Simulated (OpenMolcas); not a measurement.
# triplet H2, step by step, part 2 of 2

OpenMolcas 26.06. The steps go on from the part before.

## 5. A single-point energy at SC-NEVPT2(2,2)/3-21G (run 4)

File struct.xyz:

```xyz
2

H      0.319300    -0.099200     0.165500
H     -0.319300     0.099200    -0.165500
```

File step4.inp:

```
&GATEWAY
  BasLib = $CurrDir
  Coord = struct.xyz
  Basis = 3-21G
  Group = NoSym

&SEWARD

&RASSCF
  FileOrb = $CurrDir/step2.RasOrb
  Spin = 3
  Nactel = 2 0 0
  Inactive = 0
  Ras2 = 2
  OrbListing = Nothing

&CASPT2
  SC-NEVPT2
  Frozen = 0
```

The basis set 3-21G is read from a file made from the Basis Set Exchange's data (not shown).

Command:

```console
$ export MOLCAS_MEM=1860
$ pymolcas step4.inp > step4.log
```

What it wrote:

```text
--- Start Module: gateway ---

                                              &GATEWAY

                       available to each process: 1.9 GB of memory, 1 thread

 Basis Set     1 Label: H.3-21G
 Basis set is read from library:.
 basistype.tbl is not found

++    Symmetry information:
      ---------------------

                    Character Table for C1

                             E
                    a        1  x, y, xy, Rz, z, xz, Ry, yz, Rx, I
--

++    Basis set information:
      ----------------------

      Basis set label: H.3-21G.........

      Electronic valence basis set:
      ------------------
      Associated Effective Charge   1.000000 au
      Associated Actual Charge      1.000000 au
      Nuclear Model: Point charge

      Shell  nPrim  nBasis  Cartesian Spherical Contaminant
         s       3       2        X
--

++    Molecular structure info:
      -------------------------

                    ************************************************
                    **** Cartesian Coordinates / bohr, angstrom ****
                    ************************************************

     Center  Label                x              y              z                     x              y              z
        1      H1               0.603390      -0.187461       0.312750              0.319300      -0.099200       0.165500
        2      H2              -0.603390       0.187461      -0.312750             -0.319300       0.099200      -0.165500
--

            Nuclear Potential Energy              0.70921424 au

--- Stop Module: gateway /rc=_RC_ALL_IS_WELL_ ---

--- Start Module: seward ---

                                              &SEWARD

                       available to each process: 1.9 GB of memory, 1 thread

               SEWARD will generate:
                  Multipole Moment integrals up to order  2
                  Kinetic Energy integrals
                  Nuclear Attraction integrals (point charge)
                  One-Electron Hamiltonian integrals
                  Velocity integrals
                  Orbital angular momentum around ( -0.0000   0.0000  -0.0000 )
                  Velocity quadrupole around ( -0.0000   0.0000  -0.0000 )
                  Two-Electron Repulsion integrals

                   Integrals are discarded if absolute value <: 1.00E-14
                   Integral cutoff threshold is set to       <: 1.00E-16

            Nuclear Potential Energy              0.70921424 au

      Basis set specifications :
      Symmetry species         a
      Basis functions            4

--- Stop Module: seward /rc=_RC_ALL_IS_WELL_ ---

--- Start Module: rasscf ---

                                              &RASSCF

                       available to each process: 1.9 GB of memory, 1 thread

      Header of the ONEINT file:
      --------------------------

      OrdInt status: non-squared

      Cartesian coordinates in angstrom:
      -----------------------------------------------------
      No.  Label        X            Y            Z
      -----------------------------------------------------
       1   H1         0.31930000  -0.09920000   0.16550000
       2   H2        -0.31930000   0.09920000  -0.16550000
      -----------------------------------------------------
      Nuclear repulsion energy =    0.70921424

++    Wave function specifications:
      -----------------------------

      Number of closed shell electrons           0
      Number of electrons in active shells       2
      Max number of holes in RAS1 space          0
      Max nr of electrons in RAS3 space          0
      Number of inactive orbitals                0
      Number of active orbitals                  2
      Number of secondary orbitals               2
      Spin quantum number                      1.0
      State symmetry                             1
--

++    Orbital specifications:
      -----------------------

      Symmetry species                           1
                                                 a
      Frozen orbitals                            0
      Inactive orbitals                          0
      Active orbitals                            2
      RAS1 orbitals                              0
      RAS2 orbitals                              2
      RAS3 orbitals                              0
      Secondary orbitals                         2
      Deleted orbitals                           0
      Number of basis functions                  4
--

++    CI expansion specifications:
      ----------------------------

      Number of CSFs                             1
      Number of determinants                     1
      Number of root(s) required                 1
      Root chosen for geometry opt.              1
      CI root used                               1

      highest root included in the CI            1
      max. size of the explicit Hamiltonian      1
--

++    Optimization specifications:
      ----------------------------

      RASSCF algorithm: Conventional
      Maximum number of macro iterations       200
      Maximum number of SX iterations          100
      Threshold for RASSCF energy            1.000E-08
      Threshold for max MO rotation          1.000E-01
      Threshold for max BLB element          1.000E-04
      Level shift parameter                  5.000E-01
      Make Quasi-Newton update
--

      The MO-coefficients are taken from the file:
      step2.RasOrb
      Title: RASSCF average (pseudo-natural) orbitals

      Total molecular charge    0.00

      ************************************************************************************************************************
      *                                            Wave function control section                                             *
      ************************************************************************************************************************

                                         RASSCF iterations: Energy and convergence statistics
                                         ----------------------------------------------------

          iter iter root      energy       change     param      element    value   shift minimum  type update hh:mm:ss
 Nr of preliminary CI iterations:   1
        1   1    1    1    -0.75141523    0.00E+00   0.00E+00    2   4 1  5.08E-08   0.00   0.00    SX    NO    0:00:00
        2   1    1    1    -0.75141523    2.22E-16   0.00E+00    2   4 1  5.08E-08   0.00   0.00    SX    NO    0:00:00
        3   1    1    1    -0.75141523   -1.22E-15   0.00E+00    2   4 1  5.08E-08   0.00   0.00    SX    NO    0:00:00
        4   1    1    1    -0.75141523    9.99E-16   0.00E+00    2   4 1  5.08E-08   0.00   0.00    SX    NO    0:00:00
      Convergence after  4 iterations
        5   1    1    1    -0.75141523   -1.11E-15   0.00E+00    2   4 1  5.08E-08   0.00   0.00    SX    NO    0:00:00

      ************************************************************************************************************************
                                                      Wave function printout:
                       occupation of active orbitals, and spin coupling of open shells (u,d: Spin up or down)
      ************************************************************************************************************************

      Note: transformation to natural orbitals
      has been made, which may change the order of the CSFs.

      printout of CI-coefficients larger than  0.05 for root  1
      energy=      -0.751415
      conf/sym  11     Coeff  Weight
             1  uu   1.00000 1.00000

      Natural orbitals and occupation numbers for root  1
      sym 1:   1.000000   1.000000

      ************************************************************************************************************************
      *                                                    Final results                                                     *
      ************************************************************************************************************************

++    Final optimization conditions:
      ------------------------------

      Average CI energy                              -0.75141523
      RASSCF energy for state  1                     -0.75141523
      Super-CI energy                                 0.00000000
      RASSCF energy change                           -0.00000000
      Max change in MO coefficients               0.000E+00
      Max non-diagonal density matrix element     0.000E+00
      Maximum BLB matrix element                  5.079E-08
      (orbital pair   2,   4 in symmetry   1)
      Norm of electronic gradient            5.425E-08
--

      Final state energy(ies):
      ------------------------

::    RASSCF root number  1 Total energy:     -0.75141523
      Von Neumann Entropy (Root   1) =  1.00000

      Mulliken population analysis for root number:  1
      -----------------------------------------------

++    Molecular charges:
      ------------------

      Mulliken charges per centre
      ---------------------------

                H1      H2
      Total    1.0000  1.0000

      N-E     -0.0000  0.0000

      Total electronic charge=    2.000000

      Total            charge=   -0.000000
--

      Expectation values of various properties for root number:  1
      -----------------------------------------------------------

++    Molecular properties:
      ---------------------

      Charge (e):
                      =   -0.0000
      Dipole Moment (debye):
      Origin of the operator (angstrom)=   -0.0000    0.0000   -0.0000
                   X= -1.1411E-08               Y=  3.5451E-09               Z= -5.9144E-09           Total=  1.3332E-08
      Quadrupole Moment (debye*angstrom):
      Origin of the operator (angstrom)=   -0.0000    0.0000   -0.0000
                  XX= -4.0141E+00              XY=  5.3965E-01              XZ= -9.0033E-01              YY= -2.4448E+00
                  YZ=  2.7971E-01              ZZ= -2.7438E+00
      In traceless form (debye*angstrom)
                  XX= -1.4199E+00              XY=  8.0948E-01              XZ= -1.3505E+00              YY=  9.3418E-01
                  YZ=  4.1957E-01              ZZ=  4.8568E-01
--

      Mulliken spin population analysis for root number:  1
      ---------------------------------------------------

++    Molecular charges:
      ------------------

      Mulliken spin population per centre
      ---------------------------

                H1      H2
      Total    1.0000  1.0000

      Total electronic spin=    2.000000
--

      Average orbitals are written to the RASORB file
      Natural orbitals for root   1 are written to the RASORB.1 file
      Spin density orbitals for root   1 are written to the SPDORB.1 file

--- Stop Module: rasscf /rc=_RC_ALL_IS_WELL_ ---

--- Start Module: caspt2 ---

                                              &CASPT2

                       available to each process: 1.9 GB of memory, 1 thread

 ###############################################################################
 ###    WARNING: User changed nr of frozen orbitals.                         ###
 ###############################################################################

++    Wave function specifications:
      -----------------------------

      Number of closed shell electrons           0
      Number of electrons in active shells       2
      Max number of holes in RAS1 space          0
      Max number of electrons in RAS3 space      0
      Number of inactive orbitals                0
      Number of active orbitals                  2
      Number of secondary orbitals               2
      Spin quantum number                      1.0
      State symmetry                             1
      Number of CSFs                             1
      Number of CASSCF root(s) available         1
      NEVPT2 state passed to geometry opt.       1
      A file JOBMIX will be created
      This is a high spin open shell RHF reference function
--

++    Orbital specifications:
      -----------------------

      Symmetry species                           1
                                                 a
      Frozen orbitals                            0
      Inactive orbitals                          0
      Active orbitals                            2
      Secondary orbitals                         2
      Deleted orbitals                           0
      Number of basis functions                  4
--

++    NEVPT2 specifications:
      ----------------------

      Type of calculation                        SS-NEVPT2
      Internal contraction for energies          partially and strongly contracted
                                                 (PC-NEVPT2 and SC-NEVPT2)
      Denominator threshold for SC-NEVPT2        1.00E-09
      Fock operator                              state-specific
      0th-order Hamiltonian                      DYALL
      IPEA shift                                 0.00
      Real shift                                 0.00
      Imaginary shift                            0.00
      The input orbitals will be transformed to quasi-canonical
--

--------------------------------------------------------------------------------
 Estimated memory requirements:
  POLY3 :                   250042
  RHS:                      250100
  SIGMA :                   250064
  PRPCTL:                        0
 Available workspace:    232492097

++ NEVPT2 computation for group   1

********************************************************************************
 Multi-State initialization phase begins for group   1
--------------------------------------------------------------------------------
********************************************************************************
 Compute H0 matrices for state    1
--------------------------------------------------------------------------------
--------------------------------------------------------------------------------
 H0 matrices have been computed.

********************************************************************************
  NEVPT2 EQUATION SOLUTION
--------------------------------------------------------------------------------
 ###############################################################################
 ###    Location: AixRd                                                      ###
 ###    File: LUCIEX                                                         ###
 ###    Premature abort while reading buffer from disk                       ###
 ###    End of file reached                                                  ###
 ###############################################################################

--- Stop Module: caspt2 /rc=-6 ---

.########################.
.# Non-zero return code #.
.########################.

    Timing: Wall=1.76 User=1.00 System=0.34
```

It took 1.9 s on 1 thread of Arm Neoverse V2, shared host; peak memory 0.36 GiB.

The run ended with an error.

## 6. A single-point energy at MRCI(2,2)/3-21G (run 5)

struct.xyz is that of step 5.

File step5.inp:

```
* H2 MRCI

&GATEWAY
 BasLib = $CurrDir
 Coord = struct.xyz
 Basis = 3-21G
 Group = NoSym

&SEWARD

&RASSCF
 FileOrb = $CurrDir/step2.RasOrb
 Spin = 3
 Nactel = 2 0 0
 Inactive = 0
 Ras2 = 2
 OrbListing = Nothing

&MOTRA
 LumOrb
 Frozen = 0

&GUGA
 Electrons = 2
 Spin = 3
 Inactive = 0
 Active = 2
 CIAll = 1

&MRCI
 SDCI
```

The basis set 3-21G is read from a file made from the Basis Set Exchange's data (not shown).

Command:

```console
$ export MOLCAS_MEM=1860
$ pymolcas step5.inp > step5.log
```

What it wrote, shortened:

```text
--- Start Module: gateway ---
[...]
--- Stop Module: gateway /rc=_RC_ALL_IS_WELL_ ---
[...]
      Basis functions            4
[...]
      Number of active orbitals                  2
[...]
      Spin quantum number                      1.0
[...]
      Active orbitals                            2
[...]
      Number of CSFs                             1
[...]
      Number of root(s) required                 1
[...]
      Convergence after  4 iterations
[...]
      printout of CI-coefficients larger than  0.05 for root  1
      energy=      -0.751415
      conf/sym  11     Coeff  Weight
             1  uu   1.00000 1.00000
      Natural orbitals and occupation numbers for root  1
      sym 1:   1.000000   1.000000
      ************************************************************************************************************************
      *                                                    Final results                                                     *
[...]
::    RASSCF root number  1 Total energy:     -0.75141523
[...]
      Dipole Moment (debye):
      Origin of the operator (angstrom)=   -0.0000    0.0000   -0.0000
                   X= -1.1411E-08               Y=  3.5451E-09               Z= -5.9144E-09           Total=  1.3332E-08
      Quadrupole Moment (debye*angstrom):
[...]
      *** WARNING: Default frozen orbitals is overwritten by user input.
      *** Default values:   0
[...]
--- Start Module: guga ---
[...]
--- Stop Module: guga /rc=_RC_ALL_IS_WELL_ ---
--- Start Module: mrci ---
[...]
       (But an ACPF correction will be computed)
       USE THE DEFAULT ACPF G-VALUE GFAC=   1.0000000000000000
[...]
                      CI ENERGY:    -0.75265919
[...]
                ACPF CORRECTION:    -0.00000000
[...]
      Total electronic charge=    2.000000
      Total            charge=   -0.000000
[...]
     ACPF CORRECTION:     -0.00000000
[...]
  CI State   1     Total energy:     -0.75265919     QDav:     -0.00000072     QACPF:     -0.00000000
[...]
--- Stop Module: mrci /rc=_RC_ALL_IS_WELL_ ---
[...]
```

Wall time 1.6 s (1 thread of Arm Neoverse V2, shared host); peak memory 0.37 GiB.

## 7. What came out

The summary covers parts 1 to 2.

```
                                                quantity                value
                          run 1, UHF/3-21G: total energy          -0.75142 Eh
                         run 1, UHF/3-21G: dipole moment               0.00 D
    run 1, UHF/3-21G: HOMO energy (highest over α and β)             -5.47 eV
                                  run 1, UHF/3-21G: ⟨S²⟩                2.000
                  run 2, CASSCF(2,2)/3-21G: total energy          -0.75142 Eh
run 2, CASSCF(2,2)/3-21G: dipole moment (CASSCF density)               0.00 D
                  run 3, CASPT2(2,2)/3-21G: total energy          -0.75236 Eh
run 3, CASPT2(2,2)/3-21G: dipole moment (CASSCF density)               0.00 D
                    run 5, MRCI(2,2)/3-21G: total energy          -0.75266 Eh
  run 5, MRCI(2,2)/3-21G: dipole moment (CASSCF density)               0.00 D
                             run 4, SC-NEVPT2(2,2)/3-21G  no result (crashed)
```

1 of the 5 runs did not end normally.
